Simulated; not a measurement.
**revPBE/STO-3G run of S2F2 (SMILES FSSF)**

What is the electronic atomisation energy of S2F2 at revPBE/STO-3G? 

The calculation is run with an electronic-structure code.

## 1. The system as given

S2F2 has 4 atoms, charge 0, and is taken as a singlet. SMILES: `FSSF`. The shape is that of a PBE0-D4/def2-TZVP optimisation.

Bond lengths: F1–S2 1.631 Å, S2–S3 1.890 Å, S3–F4 1.631 Å. Angles: F1–S2–S3 108.6°, S2–S3–F4 108.6°.

## 2. A single-point energy at revPBE/STO-3G

File input.yaml:

```yaml
basis:
  gaussian:
    orbitals: STO-3G
crystal:
  periodic: [false, false, false]
  atoms:
    - {symbol: F, position_ang: [-1.783750, -0.199930, -0.621590]}
    - {symbol: S, position_ang: [-0.467670, 0.764150, -0.632370]}
    - {symbol: S, position_ang: [1.044990, -0.276390, -0.184720]}
    - {symbol: F, position_ang: [1.206410, -0.287820, 1.438680]}
hamiltonian:
  xc: {name: revPBE}
accuracy: high
```

Run with:

```sh
$ dft run input.yaml --threads 1 --pin off --max-ram 3480MiB --events-out events.jsonl --progress --plain --runs-dir runs
```

Log:

```text
Warning: RAYON_NUM_THREADS=1 ignored (pool sized by the plan → 1); use --threads N
Functional definition: revPBE
  name "revPBE"
  parameter kappa = 1.245
  parameter beta = 0.06672455060314922
  exchange = pbe_x(kappa = kappa, mu = beta*pi^2/3)
  correlation = pbe_c(beta = beta)
522 factors; integrals over basis functions are off by at most 2.6e-8 eV
mean field evaluation 1: about -26776.2059 eV, gradient 1.5e1 eV
mean field evaluation 2: about -26773.6291 eV, gradient 3.2e1 eV
mean field evaluation 4: about -26777.2172 eV, gradient 3.1e-1 eV
mean field evaluation 8: about -26777.1962 eV, gradient 4.8e-4 eV
mean field evaluation 16: about -26777.1962 eV, gradient 3.7e-8 eV
mean field -26777.19619945 eV, -984.0438100944 hartree, gradient 4.9e-8 eV, S^2 0.000000; 0 other end points of the search recorded, 0 dependent functions left out
reference -26777.19620088 eV, -984.0438101468 hartree; 25, 25 occupied and 3, 3 virtual orbitals, 522 factors
Total energy: -26777.19620088 eV, -984.0438101468 hartree
```

Wall time 1.2 s (1 thread of Arm Neoverse V2, shared host); peak memory 0.1 GiB.

## 3. The F atom at the same level

File molecule.yaml:

```yaml
crystal:
  periodic: [false, false, false]
  atoms:
    - symbol: F
      position_ang: [0.000000, 0.000000, 0.000000]
basis:
  gaussian:
    orbitals: STO-3G
hamiltonian:
  xc: {name: revPBE}
accuracy: high
magnetization:
  spin_polarized: true
  initial_magnetization: 1
```

Run with:

```sh
$ dft run molecule.yaml --threads 1 --pin off --max-ram 3480MiB --events-out events.jsonl --progress --plain --runs-dir runs
```

Log (excerpt; [...] marks lines left out):

```text
Warning: RAYON_NUM_THREADS=1 ignored (pool sized by the plan → 1); use --threads N
[... 6 set-up lines as earlier in the session ...]
15 factors; integrals over basis functions are off by at most 1.2e-9 eV
mean field evaluation 1: about -2673.3452 eV, gradient 6.4e-12 eV
mean field evaluation 2: about -2673.3458 eV, gradient 5.3e-11 eV
mean field evaluation 4: about -2673.3458 eV, gradient 0.0e0 eV
mean field evaluation 8: about -2673.3458 eV, gradient 2.8e-2 eV
mean field evaluation 16: about -2673.3458 eV, gradient 3.1e-12 eV
mean field -2673.34579578 eV, -98.2436459360 hartree, gradient 2.5e-24 eV, S^2 0.750000; 5 other end points of the search recorded, 0 dependent functions left out
reference -2673.34579615 eV, -98.2436459498 hartree; 5, 4 occupied and 0, 1 virtual orbitals, 15 factors
Total energy: -2673.34579615 eV, -98.2436459498 hartree
```

Run time: 0.36 s. Hardware: 1 thread of Arm Neoverse V2, shared host.

## 4. The S atom

File input.yaml:

```yaml
crystal:
  periodic: [false, false, false]
  atoms:
    - {symbol: S, position_ang: [0.000000, 0.000000, 0.000000]}
basis:
  gaussian:
    orbitals: STO-3G
magnetization:
  spin_polarized: true
  initial_magnetization: 2
hamiltonian:
  xc: {name: revPBE}
accuracy: high
```

Run with:

```sh
$ dft run input.yaml --threads 1 --pin off --max-ram 3480MiB --events-out events.jsonl --progress --plain --runs-dir runs
```

Log (excerpt; [...] marks lines left out):

```text
Warning: RAYON_NUM_THREADS=1 ignored (pool sized by the plan → 1); use --threads N
[... 6 set-up lines as earlier in the session ...]
42 factors; integrals over basis functions are off by at most 2.4e-9 eV
mean field evaluation 1: about -10710.2379 eV, gradient 1.7e-1 eV
mean field evaluation 2: about -10710.2380 eV, gradient 4.8e-3 eV
mean field evaluation 4: about -10710.2380 eV, gradient 1.6e-7 eV
mean field evaluation 8: about -10710.2375 eV, gradient 3.0e-2 eV
mean field evaluation 16: about -10710.2380 eV, gradient 1.2e-6 eV
mean field -10710.23804264 eV, -393.5939884071 hartree, gradient 3.1e-10 eV, S^2 2.000000; 1 other end points of the search recorded, 0 dependent functions left out
reference -10710.23804382 eV, -393.5939884502 hartree; 9, 7 occupied and 0, 2 virtual orbitals, 42 factors
Total energy: -10710.23804382 eV, -393.5939884502 hartree
```

Run time: 0.4 s. Hardware: 1 thread of Arm Neoverse V2, shared host.

## 5. Results

At revPBE/STO-3G:

```
                     quantity          value
       molecule: total energy  -984.04381 Eh
         F atom: total energy   -98.24365 Eh
                 F atom: ⟨S²⟩          0.750
         S atom: total energy  -393.59399 Eh
                 S atom: ⟨S²⟩          2.000
electronic atomisation energy      10.029 eV
```

**Reading.** Taking the molecule apart into free atoms costs 10.03 eV (968 kJ/mol), before zero-point energy and without spin-orbit coupling. In a minimal basis such a difference can be off by several eV, whatever the method.
